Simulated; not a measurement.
# Ca4Br: what a guessed cell relaxes into

The task: take a trial cell of Ca4Br to zero force and stress.

Program: an electronic-structure code. Level of theory: DFT PBE, scalar-relativistic, plane waves, PAW. These are calculated values, not measurements.

2 further runs of the same task are left out: 1 that didn't finish, 1 set aside as unsound or not needed.

## (1) The starting structure

It takes space group P6/mmm (No. 191, hexagonal). Conventional cell: a = 5.904 Å, b = 5.904 Å, c = 5.004 Å, α = 90.00°, β = 90.00°, γ = 120.00°. Ca (site symmetry mmm) has 6 Ca at 2.95 Å as nearest neighbours. Ca (site symmetry 6/mmm) is surrounded by 2 Br at 2.50 Å. Around Br (site symmetry 6/mmm) lie 2 Ca at 2.50 Å.

Structure file:

```cif
data_structure
_symmetry_space_group_name_H-M 'P 1'
_symmetry_Int_Tables_number 1
_cell_length_a 5.9039
_cell_length_b 5.9039
_cell_length_c 5.0035
_cell_angle_alpha 90.000
_cell_angle_beta 90.000
_cell_angle_gamma 120.000
_cell_volume 151.04
loop_
_atom_site_label
_atom_site_type_symbol
_atom_site_fract_x
_atom_site_fract_y
_atom_site_fract_z
_atom_site_occupancy
Ca1 Ca 0.50000 0.00000 0.50000 1
Ca2 Ca 0.00000 0.50000 0.50000 1
Ca3 Ca 0.50000 0.50000 0.50000 1
Ca4 Ca 0.00000 0.00000 0.50000 1
Br1 Br 0.00000 0.00000 0.00000 1
```

A structure generator made this guess: random cell by space group and Wyckoff sites (P6/mmm, No. 191). Lengths come from tabulated atomic sizes and are only a guess.

## (2) The guess as it stands, on a coarse mesh

input.yaml

```yaml
crystal:
  lattice:
    - [5.90394939, 0.0, 0.0]
    - [-2.95197469, 5.11297015, 0.0]
    - [0.0, 0.0, 5.0035247]
  atoms:
    - { symbol: Ca, position: [0.5, 0.0, 0.5] }
    - { symbol: Ca, position: [0.0, 0.5, 0.5] }
    - { symbol: Ca, position: [0.5, 0.5, 0.5] }
    - { symbol: Ca, position: [0.0, 0.0, 0.5] }
    - { symbol: Br, position: [0.0, 0.0, 0.0] }
basis:
  ecutwfc: 420
kpoints:
  mp_grid: { grid: [3, 3, 4] }
hamiltonian:
  xc: pbe
scf:
  occupations: { method: gaussian, width: 0.1 }
  lower_state_search: "off"
output:
  forces: true
  stress: true
  eigenvalues: true
```

Launch:

```console
dft run input.yaml --threads 1 --pin off --max-ram 2048MiB --backend cpu --events-out ev --progress --plain --runs-dir out
```

Log, shortened:

```text
Warning: RAYON_NUM_THREADS=1 ignored (pool sized by the plan → 1); use --threads N
[...]
Pseudopotentials: kind: paw
Pseudopotential: Ca, paw, valence charge 10, recommended cutoff 420 eV (normal), Ca.paw
Pseudopotential: Br, paw, valence charge 7, recommended cutoff 420 eV (normal), Br.paw
Functional definition: PBE
[...]
Crystal: 5 atoms, lattice volume = 151.040 Å³
Basis set: ecut = 420 eV, 2909 PW (Γ), exchange–correlation on 80×80×72 points (8 copies of the dense FFT grid, shifted against one another)
Bands: 29, of which v1, the nominal top of the filled ones, is band 24 counted from 1 (23 counted from 0)
Symmetry: 24 space group operations
Space group: P6/mmm (ITA 191), of the structure as read, at distance tolerance 5.3e-5 Å
k-points: 9 of 36
[...]
SCF iter   1: F=—  HF=-10044.969637 eV  |F-HF|=—  |Δ(HF+E_count)|=         —  Δρ=5.63e-3  dr2=1.21e-1  ethr=1.77e-3  ⟨swp⟩=9.2  Hψ=1334  notcnv=0
[...]
SCF iter   8: F=-10044.953849 eV  HF=-10044.953849 eV  |F-HF|=3.41e-9  |Δ(HF+E_count)|=   4.18e-8  Δρ=2.04e-6  dr2=1.34e-8  ethr=2.13e-10  ⟨swp⟩=7.6  Hψ=1102  notcnv=0
[...]
SCF converged after 8 iterations
Free energy (F): -10044.953849 eV
[...]
E sigma→0 (E₀):  -10044.919142 eV
Entropy (-TS):   -0.069412 eV (-13.882 meV/atom)
Fermi energy:    7.363686 eV
[...]
--- Forces (eV/Å), atoms counted from 1 ---
  atom   1  Ca     0.00000000     0.00000000     0.00000000
  atom   2  Ca     0.00000000     0.00000000     0.00000000
  atom   3  Ca     0.00000000     0.00000000     0.00000000
  atom   4  Ca    -0.00000000    -0.00000000     0.00000000
  atom   5  Br    -0.00000000    -0.00000000     0.00000000
[...]
--- Stress (GPa, compression-positive) ---
       23.229276       0.000000       0.000000
        0.000000      23.229276       0.000000
        0.000000       0.000000       7.485766
  P = ⅓ Tr σ = 17.9814 GPa (179.814 kbar)
--- Band table (eV; the first three rows and the last of 9) ---
[...]
```

Run time: 2 s. Hardware: 1 thread of Arm Neoverse V2, shared host; peak memory 0.35 GiB.

From the probe: pressure 18.0 GPa, largest force 0.00 eV/Å, gap on this mesh none (metal). A cheap, loose relaxation comes first.

## (3) A loose first relaxation

Edit input.yaml of step 2 so:

```diff
@@ -24 +24,6 @@
   eigenvalues: true
+relax:
+  adjacent_minimum: "off"
+  f_tol: 0.04
+  max_steps: 70
+  cell: { stress_tol: 0.4 }
```

Launch:

```console
dft run input.yaml --threads 1 --pin off --max-ram 2048MiB --backend cpu --events-out ev --progress --plain --runs-dir out
```

Log:

```text
Warning: RAYON_NUM_THREADS=1 ignored (pool sized by the plan → 1); use --threads N
Engine: dft, aarch64-unknown-linux-gnu
[... 4 set-up lines as earlier in the session ...]
  parameter kappa = 0.804
  parameter beta = 0.06672455060314922
  exchange = pbe_x(kappa = kappa, mu = beta*pi^2/3)
  correlation = pbe_c(beta = beta)
Crystal: 5 atoms, lattice volume = 151.040 Å³
Basis set: ecut = 420 eV, 2909 PW (Γ), exchange–correlation on 80×80×72 points (8 copies of the dense FFT grid, shifted against one another)
Bands: 29, of which v1, the nominal top of the filled ones, is band 24 counted from 1 (23 counted from 0)
[... 2 set-up lines as earlier in the session ...]
k-points: 9 of 36
Non-local potential: Ca, projectors of the file, l = 0: 3, l = 1: 2, l = 2: 2
Non-local potential: Br, projectors of the file, l = 0: 2, l = 1: 2, l = 2: 2
PAW form: soft (Blöchl's): semilocal exchange-correlation on the pseudo side does not see the compensation charge
PAW one-centre angular grid: Ca, 110 points (default); XC on 64 Gauss nodes
PAW one-centre angular grid: Br, 110 points (default); XC on 64 Gauss nodes
Initial density: superposition of atomic densities (neutral atoms: chi_scale 0, normalization atom), corrected by the library's trained network
Initial wavefunctions: pseudopotential atomic-orbital guess
Functional: x = pbe(κ = 0.804, μ = 0.2195149727645171), c = pbe(β = 0.06672455060314922)
SCF iter   1: F=—  HF=-10044.969636 eV  |F-HF|=—  |Δ(HF+E_count)|=         —  Δρ=5.63e-3  dr2=1.21e-1  ethr=1.77e-3  ⟨swp⟩=9.1  Hψ=1333  notcnv=0
preconditioner: auto → Kerker (q_TF=auto, 2.246 Å⁻¹)  [metal: Δε(μ)=0.015 eV  Ē_g=3.833 eV  σ=0.100 eV  W_gap=0.08  n_scr=26 (ndim 8)  ℏωp=10.9 eV  f_vac=0.000  D(μ)=13.93/eV (n_scr^D=162)]
SCF iter   2: F=—  HF=-10044.954960 eV  |F-HF|=—  |Δ(HF+E_count)|=   1.47e-2  Δρ=2.91e-3  dr2=1.88e-2  ethr=2.57e-4  ⟨swp⟩=2.0  Hψ=398  notcnv=0
SCF iter   3: F=—  HF=-10044.953580 eV  |F-HF|=—  |Δ(HF+E_count)|=   1.38e-3  Δρ=1.18e-3  dr2=2.60e-3  ethr=4.00e-5  ⟨swp⟩=2.1  Hψ=304  notcnv=0
SCF iter   4: F=—  HF=-10044.953874 eV  |F-HF|=—  |Δ(HF+E_count)|=   2.94e-4  Δρ=2.02e-4  dr2=6.88e-5  ethr=5.53e-6  ⟨swp⟩=2.2  Hψ=375  notcnv=0
SCF iter   5: F=—  HF=-10044.953843 eV  |F-HF|=—  |Δ(HF+E_count)|=   3.11e-5  Δρ=5.27e-5  dr2=5.45e-6  ethr=1.46e-7  ⟨swp⟩=2.0  Hψ=367  notcnv=0  defer=1
SCF iter   6: F=—  HF=-10044.953848 eV  |F-HF|=—  |Δ(HF+E_count)|=   5.01e-6  Δρ=1.90e-5  dr2=1.10e-6  ethr=1.16e-8  ⟨swp⟩=2.8  Hψ=446  notcnv=0  defer=1
SCF iter   7: F=—  HF=-10044.953849 eV  |F-HF|=—  |Δ(HF+E_count)|=   4.67e-7  Δρ=6.95e-6  dr2=1.59e-7  ethr=2.34e-9  ⟨swp⟩=2.3  Hψ=375  notcnv=0  defer=1
SCF iter   8: F=-10044.953849 eV  HF=-10044.953849 eV  |F-HF|=3.45e-9  |Δ(HF+E_count)|=   4.21e-8  Δρ=2.03e-6  dr2=1.33e-8  ethr=2.13e-10  ⟨swp⟩=7.3  Hψ=1115  notcnv=0
SCF 1 converged in 8 iterations: F = -10044.953849 eV  dr2 = 1.33e-8
relax step   1: F+E_penalty+E_count = -10044.95384868 eV  Δ(F+E_penalty+E_count) = +0.000e0 eV  max|allowed force component| = 8.362e-29 eV/Å  Δτ_max = 0.0000 Å  P = +17.981 GPa  Ω = 151.040 Å³  (8 SCF iters, dr2 threshold 1.00e-7 eV, accepted)
Crystal: 5 atoms, lattice volume = 168.684 Å³
Basis set: ecut = 420 eV, 3323 PW (Γ), exchange–correlation on 80×80×72 points (8 copies of the dense FFT grid, shifted against one another)
Initial density: handed on by an earlier stage of this run
Initial wavefunctions: those handed on with the density
iter 1 solved again at ethr=2.17e-3 eV; its pass at ethr=3.10e-3 eV (dr2=1.02e0 eV) is discarded
SCF iter   1: F=—  HF=-10047.178449 eV  |F-HF|=—  |Δ(HF+E_count)|=         —  Δρ=1.15e-2  dr2=1.02e0  ethr=2.17e-3  ⟨swp⟩=1.0  Hψ=1375  notcnv=0
preconditioner: auto → Kerker (q_TF=auto, 2.205 Å⁻¹)  [metal: Δε(μ)=0.079 eV  Ē_g=4.025 eV  σ=0.100 eV  W_gap=0.42  n_scr=26 (ndim 8)  ℏωp=10.3 eV  f_vac=0.000  D(μ)=10.20/eV (n_scr^D=94)]
SCF iter   2: F=—  HF=-10047.016116 eV  |F-HF|=—  |Δ(HF+E_count)|=   1.62e-1  Δρ=5.74e-3  dr2=2.82e-1  ethr=2.17e-3  ⟨swp⟩=2.0  Hψ=301  notcnv=0
SCF iter   3: F=—  HF=-10046.948607 eV  |F-HF|=—  |Δ(HF+E_count)|=   6.75e-2  Δρ=1.91e-3  dr2=2.29e-2  ethr=6.00e-4  ⟨swp⟩=1.9  Hψ=380  notcnv=0
SCF iter   4: F=—  HF=-10046.943701 eV  |F-HF|=—  |Δ(HF+E_count)|=   4.91e-3  Δρ=8.19e-4  dr2=2.56e-3  ethr=4.88e-5  ⟨swp⟩=2.0  Hψ=314  notcnv=0
SCF iter   5: F=—  HF=-10046.943872 eV  |F-HF|=—  |Δ(HF+E_count)|=   1.72e-4  Δρ=2.48e-4  dr2=1.91e-4  ethr=5.44e-6  ⟨swp⟩=2.0  Hψ=321  notcnv=0
SCF iter   6: F=—  HF=-10046.943832 eV  |F-HF|=—  |Δ(HF+E_count)|=   4.00e-5  Δρ=6.66e-5  dr2=1.78e-5  ethr=4.06e-7  ⟨swp⟩=2.1  Hψ=344  notcnv=0  defer=1
SCF iter   7: F=—  HF=-10046.943837 eV  |F-HF|=—  |Δ(HF+E_count)|=   4.53e-6  Δρ=2.45e-5  dr2=2.56e-6  ethr=3.78e-8  ⟨swp⟩=2.0  Hψ=317  notcnv=0  defer=1
SCF iter   8: F=-10046.943838 eV  HF=-10046.943838 eV  |F-HF|=1.39e-7  |Δ(HF+E_count)|=   6.19e-7  Δρ=7.92e-6  dr2=2.01e-7  ethr=1.06e-9  ⟨swp⟩=8.1  Hψ=1243  notcnv=0
SCF 2 converged in 8 iterations: F = -10046.943838 eV  dr2 = 2.01e-7
relax step   2: F+E_penalty+E_count = -10046.94383770 eV  Δ(F+E_penalty+E_count) = -1.990e0 eV  max|allowed force component| = 1.446e-29 eV/Å  Δτ_max = 0.0000 Å  P = +12.946 GPa  Ω = 168.684 Å³  energy of the carried Pulay correction = -7.894e-4 eV  (8 SCF iters, dr2 threshold 5.00e-7 eV, accepted)
Crystal: 5 atoms, lattice volume = 187.894 Å³
Basis set: ecut = 420 eV, 3665 PW (Γ), exchange–correlation on 80×80×72 points (8 copies of the dense FFT grid, shifted against one another)
iter 1 solved again at ethr=1.43e-3 eV; its pass at ethr=3.10e-3 eV (dr2=6.73e-1 eV) is discarded
SCF iter   1: F=—  HF=-10048.594052 eV  |F-HF|=—  |Δ(HF+E_count)|=         —  Δρ=8.91e-3  dr2=6.75e-1  ethr=1.43e-3  ⟨swp⟩=1.0  Hψ=1326  notcnv=0
preconditioner: auto → Kerker (q_TF=auto, 2.166 Å⁻¹)  [metal: Δε(μ)=0.031 eV  Ē_g=3.968 eV  σ=0.100 eV  W_gap=0.17  n_scr=26 (ndim 8)  ℏωp=9.8 eV  f_vac=0.000  D(μ)=12.68/eV (n_scr^D=136)]
SCF iter   2: F=—  HF=-10048.484134 eV  |F-HF|=—  |Δ(HF+E_count)|=   1.10e-1  Δρ=4.70e-3  dr2=2.12e-1  ethr=1.43e-3  ⟨swp⟩=2.0  Hψ=296  notcnv=0
SCF iter   3: F=—  HF=-10048.430161 eV  |F-HF|=—  |Δ(HF+E_count)|=   5.40e-2  Δρ=1.59e-3  dr2=1.91e-2  ethr=4.50e-4  ⟨swp⟩=2.0  Hψ=410  notcnv=0
SCF iter   4: F=—  HF=-10048.425627 eV  |F-HF|=—  |Δ(HF+E_count)|=   4.53e-3  Δρ=6.40e-4  dr2=2.00e-3  ethr=4.07e-5  ⟨swp⟩=2.0  Hψ=310  notcnv=0
SCF iter   5: F=—  HF=-10048.425858 eV  |F-HF|=—  |Δ(HF+E_count)|=   2.31e-4  Δρ=2.13e-4  dr2=2.11e-4  ethr=4.25e-6  ⟨swp⟩=2.0  Hψ=316  notcnv=0
SCF iter   6: F=—  HF=-10048.425763 eV  |F-HF|=—  |Δ(HF+E_count)|=   9.45e-5  Δρ=5.63e-5  dr2=1.81e-5  ethr=4.48e-7  ⟨swp⟩=2.0  Hψ=312  notcnv=0
SCF iter   7: F=—  HF=-10048.425766 eV  |F-HF|=—  |Δ(HF+E_count)|=   3.28e-6  Δρ=2.05e-5  dr2=2.27e-6  ethr=3.85e-8  ⟨swp⟩=2.0  Hψ=321  notcnv=0
SCF iter   8: F=-10048.425767 eV  HF=-10048.425767 eV  |F-HF|=1.45e-7  |Δ(HF+E_count)|=   5.01e-7  Δρ=6.90e-6  dr2=1.97e-7  ethr=1.06e-9  ⟨swp⟩=7.7  Hψ=1241  notcnv=0
SCF 3 converged in 8 iterations: F = -10048.425767 eV  dr2 = 1.97e-7
relax step   3: F+E_penalty+E_count = -10048.42576699 eV  Δ(F+E_penalty+E_count) = -1.482e0 eV  max|allowed force component| = 5.890e-30 eV/Å  Δτ_max = 0.0000 Å  P = +8.793 GPa  Ω = 187.894 Å³  energy of the carried Pulay correction = -1.555e-3 eV  (8 SCF iters, dr2 threshold 5.00e-7 eV, accepted)
[... from here on, the SCF cycles and remarks between the steps are left out ...]
relax step   4: F+E_penalty+E_count = -10049.47255958 eV  Δ(F+E_penalty+E_count) = -1.047e0 eV  max|allowed force component| = 7.481e-30 eV/Å  Δτ_max = 0.0000 Å  P = +5.547 GPa  Ω = 208.765 Å³  energy of the carried Pulay correction = -2.295e-3 eV  (8 SCF iters, dr2 threshold 5.00e-7 eV, accepted)
relax step   5: F+E_penalty+E_count = -10050.13104262 eV  Δ(F+E_penalty+E_count) = -6.585e-1 eV  max|allowed force component| = 3.282e-29 eV/Å  Δτ_max = 0.0000 Å  P = +2.944 GPa  Ω = 230.914 Å³  energy of the carried Pulay correction = -2.991e-3 eV  (8 SCF iters, dr2 threshold 5.00e-7 eV, accepted)
relax step   6: F+E_penalty+E_count = -10050.43510663 eV  Δ(F+E_penalty+E_count) = -3.041e-1 eV  max|allowed force component| = 8.109e-29 eV/Å  Δτ_max = 0.0000 Å  P = +0.777 GPa  Ω = 254.186 Å³  energy of the carried Pulay correction = -3.638e-3 eV  (7 SCF iters, dr2 threshold 5.00e-7 eV, accepted)
relax step   7: F+E_penalty+E_count = -10050.46102953 eV  Δ(F+E_penalty+E_count) = -2.592e-2 eV  max|allowed force component| = 2.072e-29 eV/Å  Δτ_max = 0.0000 Å  P = -0.011 GPa  Ω = 263.582 Å³  energy of the carried Pulay correction = -3.878e-3 eV  (6 SCF iters, dr2 threshold 5.00e-7 eV, accepted)
relax step   8: F+E_penalty+E_count = -10050.69659902 eV  Δ(F+E_penalty+E_count) = -2.356e-1 eV  max|allowed force component| = 2.587e-29 eV/Å  Δτ_max = 0.0000 Å  P = +1.175 GPa  Ω = 263.582 Å³  stress off target by 1.57e0 GPa  SCF on the basis re-selected at this cell (its energy is not comparable with the rows above)  (8 SCF iters)
relax step   9: F+E_penalty+E_count = -10050.78842605 eV  Δ(F+E_penalty+E_count) = -9.183e-2 eV  max|allowed force component| = 2.958e-29 eV/Å  Δτ_max = 0.0000 Å  P = +0.522 GPa  Ω = 278.185 Å³  energy of the carried Pulay correction = -4.995e-4 eV  (7 SCF iters, dr2 threshold 5.00e-7 eV, accepted)
relax step  10: F+E_penalty+E_count = -10050.81662165 eV  Δ(F+E_penalty+E_count) = -2.820e-2 eV  max|allowed force component| = 1.651e-29 eV/Å  Δτ_max = 0.0000 Å  P = +0.053 GPa  Ω = 290.954 Å³  energy of the carried Pulay correction = -9.808e-4 eV  (7 SCF iters, dr2 threshold 5.00e-7 eV, accepted)
Basis set: ecut = 420 eV, 5677 PW (Γ), exchange–correlation on 108×108×80 points (8 copies of the dense FFT grid, shifted against one another)
iter 1 solved again at ethr=9.19e-7 eV; its pass at ethr=3.10e-3 eV (dr2=4.32e-4 eV) is discarded
SCF iter   1: F=—  HF=-10050.817266 eV  |F-HF|=—  |Δ(HF+E_count)|=         —  Δρ=7.46e-5  dr2=2.18e-6  ethr=9.19e-7  ⟨swp⟩=9.7  Hψ=2339  notcnv=1
preconditioner: auto → LDOS  [metal: Δε(μ)=0.051 eV  Ē_g=3.206 eV  σ=0.100 eV  W_gap=0.28  n_scr=44 (ndim 8)  ℏωp=7.8 eV  f_vac=0.068  D(μ)=8.14/eV (n_scr^D=56)  β→1.0]
SCF iter   2: F=—  HF=-10050.817403 eV  |F-HF|=—  |Δ(HF+E_count)|=   1.37e-4  Δρ=7.62e-6  dr2=1.12e-7  ethr=4.63e-9  ⟨swp⟩=2.6  Hψ=494  notcnv=0
SCF iter   3: F=—  HF=-10050.817403 eV  |F-HF|=—  |Δ(HF+E_count)|=   3.15e-9  Δρ=2.51e-6  dr2=3.63e-8  ethr=2.38e-10  ⟨swp⟩=2.1  Hψ=448  notcnv=0
SCF iter   4: F=—  HF=-10050.817403 eV  |F-HF|=—  |Δ(HF+E_count)|=   5.86e-9  Δρ=1.00e-6  dr2=9.97e-9  ethr=7.72e-11  ⟨swp⟩=2.0  Hψ=445  notcnv=0
SCF iter   5: F=-10050.817403 eV  HF=-10050.817403 eV  |F-HF|=1.27e-9  |Δ(HF+E_count)|=  1.87e-10  Δρ=5.41e-7  dr2=2.34e-9  ethr=6.81e-12  ⟨swp⟩=6.7  Hψ=936  notcnv=0
SCF 11 converged in 5 iterations: F = -10050.817403 eV  dr2 = 2.34e-9
relax step  11: F+E_penalty+E_count = -10050.81740296 eV  Δ(F+E_penalty+E_count) = -7.813e-4 eV  max|allowed force component| = 9.572e-30 eV/Å  Δτ_max = 0.0000 Å  P = +0.051 GPa  Ω = 290.954 Å³  stress off target by 8.99e-2 GPa  SCF on the basis re-selected at this cell (its energy is not comparable with the rows above)  (5 SCF iters)
basis re-selected at this cell: Δ(F+E_penalty+E_count) = -7.813e-4 eV, ΔP = -0.002 GPa vs the last step (what re-selecting the basis moved, of the pressure what is left beyond the Pulay correction that the steps carried, after the strain that the cell walked since its last selection, with what the two solves' SCF thresholds leave and, on support functions, any second-order correction that the steps lacked; it is no measure of the basis error at this ecutwfc). The dense FFT grid was sized anew with the basis: this SCF ran on 54×54×40 points, the steps before it on 50×50×40, so part of this shift can come from that change (see relax.cell in the input reference). This SCF's stress stands 8.99e-2 GPa from its target on what of the cell is left free (relax.cell.stress_tol is 4.00e-1 GPa) and its largest allowed force component is 9.57e-30 eV/Å (relax.f_tol is 4.00e-2 eV/Å): within both
SCF converged after 5 iterations
Free energy (F): -10050.817403 eV
Harris-Foulkes:  -10050.817403 eV  (|F-HF|=1.27e-9)
Internal energy: -10050.776704 eV  (E = F + TS)
E sigma→0 (E₀):  -10050.797054 eV
Entropy (-TS):   -0.040699 eV (-8.140 meV/atom)
Fermi energy:    2.672133 eV
--- Per-component energies (eV) ---
  E_band       = -840.963664
  E_kinetic    = 1232.793999
  E_local      = -4501.165520  (includes V_loc(G=0)·N_el)
  E_nonlocal   = 325.372166
  E_hartree    = 1574.876599
  E_xc         = -805.939677
  E_vxc        = -778.214743  (∫ρ·V_xc dr)
  E_paw        = -5679.548962  (= ΣΔE_a)
  E_vpaw       = -269.504010  (= ΣTr[D̂ρ^β])
  E_aug_tail   = -0.000025  (compensation charges beyond the density's cutoff)
  E_ewald      = -2197.165284
  E_smearing   = -0.040699  (= −TS)
  E_closure    = 0.000000  (closes the sum)
  Σ components = -10050.817403   (vs F -10050.817403, Δ=0.00e0)
--- Forces (eV/Å), atoms counted from 1 ---
  atom   1  Ca     0.00000000     0.00000000     0.00000000
  atom   2  Ca     0.00000000     0.00000000     0.00000000
  atom   3  Ca    -0.00000000     0.00000000     0.00000000
  atom   4  Ca    -0.00000000     0.00000000     0.00000000
  atom   5  Br     0.00000000     0.00000000     0.00000000
  max |Σ_I F_I| component: 3.63e-29 eV/Å
--- Stress (GPa, compression-positive) ---
        0.089909       0.000000      -0.000000
        0.000000       0.089909      -0.000000
       -0.000000      -0.000000      -0.026606
  P = ⅓ Tr σ = 0.0511 GPa (0.511 kbar)
--- Band table (eV; the first three rows and the last of 9) ---
  k-point 0: bands = ["-40.0850", "-40.0782", "-40.0782", "-39.0605", "-21.1667", "-21.1568", "-21.1568", "-21.0493", "-21.0130", "-21.0130", "-20.9634", "-20.9536", "-20.9536", "-20.0856", "-20.0856", "-20.0842", "-13.1078", "-1.5001", "-1.1124", "-1.1124", "-0.2222", "2.3381", "2.3381", "2.5989", "2.8908", "3.4566", "3.7837", "3.7837", "3.7936"]
  k-point 1: bands = ["-40.0850", "-40.0782", "-40.0782", "-39.0605", "-21.1672", "-21.1572", "-21.1572", "-21.0493", "-21.0129", "-21.0129", "-20.9634", "-20.9536", "-20.9536", "-20.0989", "-20.0854", "-20.0854", "-13.0289", "-2.0085", "-1.1488", "-1.1488", "0.0640", "2.4885", "2.4885", "2.7131", "2.9906", "3.0000", "3.5773", "3.5773", "3.6492"]
  k-point 2: bands = ["-40.0850", "-40.0782", "-40.0782", "-39.0604", "-21.1676", "-21.1576", "-21.1576", "-21.0492", "-21.0129", "-21.0129", "-20.9634", "-20.9535", "-20.9535", "-20.1134", "-20.0852", "-20.0852", "-12.9482", "-2.4246", "-1.1844", "-1.1844", "0.3928", "2.4064", "2.6555", "2.6555", "2.8205", "3.1742", "3.4214", "3.5012", "3.5012"]
  k-point 8: bands = ["-40.0816", "-40.0816", "-40.0782", "-39.0605", "-21.1626", "-21.1626", "-21.1576", "-21.0125", "-21.0125", "-20.9983", "-20.9768", "-20.9768", "-20.9663", "-20.1135", "-20.0871", "-20.0871", "-12.9481", "-2.3972", "-1.1970", "-1.1970", "1.3112", "1.3112", "1.9815", "3.0080", "3.0080", "3.3458", "3.3458", "3.4567", "3.8548"]
--- Relaxed structure (9 steps of the walk, 9 accepted, 2 SCFs on fresh bases) ---
  F+E_penalty+E_count = -10050.81740296 eV   max|allowed force component| = 9.572e-30 eV/Å   (the final SCF, on the basis selected at the relaxed cell)
  cell:  # Å, volume = 290.9543 Å³
    - [7.790143636009703, -3.809010846126421e-9, -7.117014975806636e-34]
    - [-3.895071814706151, 6.7464622898185835, 6.014283298288605e-34]
    - [-6.0315829079447785e-34, 2.4032088148842478e-34, 5.536091833464806]
  atoms:
    - { symbol: Ca, position: [0.5, -1.781088153594446e-35, 0.4999999999999999] }
    - { symbol: Ca, position: [2.9807471284374425e-35, 0.5, 0.4999999999999999] }
    - { symbol: Ca, position: [0.5, 0.49999999999999994, 0.4999999999999999] }
    - { symbol: Ca, position: [7.606144682908253e-35, 3.014788548869993e-34, 0.4999999999999999] }
    - { symbol: Br, position: [-7.622696655552861e-37, -3.1796698555440676e-35, 0.0] }
```

Run time: 30 s. Hardware: 1 thread of Arm Neoverse V2, shared host; peak memory 0.45 GiB.

Step by step:

```csv
step,energy from step 1 (eV/cell),largest force component (eV/Å),pressure (GPa),volume (Å³)
1,0.0000,0.0000,17.98,151.04
2,-1.9900,0.0000,12.95,168.68
3,-3.4719,0.0000,8.79,187.89
4,-4.5187,0.0000,5.55,208.76
5,-5.1772,0.0000,2.94,230.91
6,-5.4813,0.0000,0.78,254.19
7,-5.5072,0.0000,-0.01,263.58
8,-5.7428,0.0000,1.18,263.58
9,-5.8346,0.0000,0.52,278.19
10,-5.8628,0.0000,0.05,290.95
11,-5.8636,0.0000,0.05,290.95
```

Step 1 is the start. Steps 8, 11 each repeat the geometry before them on a plane-wave basis chosen anew, so the energy can jump there without any move.

|  | before | after | change |
| --- | --- | --- | --- |
| a (Å) | 5.904 | 7.790 | +31.9 % |
| b (Å) | 5.904 | 7.790 | +31.9 % |
| c (Å) | 5.004 | 5.536 | +10.6 % |
| volume (Å³/atom) | 30.21 | 58.19 | +92.6 % |
| shortest distance (Å) | 2.502 | 2.768 | +10.6 % |
| space group (0.01 Å) | P6/mmm | P6/mmm | same |

Forces and stress were held to the start's 24 operations: a distortion of lower symmetry was not tested.

[end of part 1 of 2]
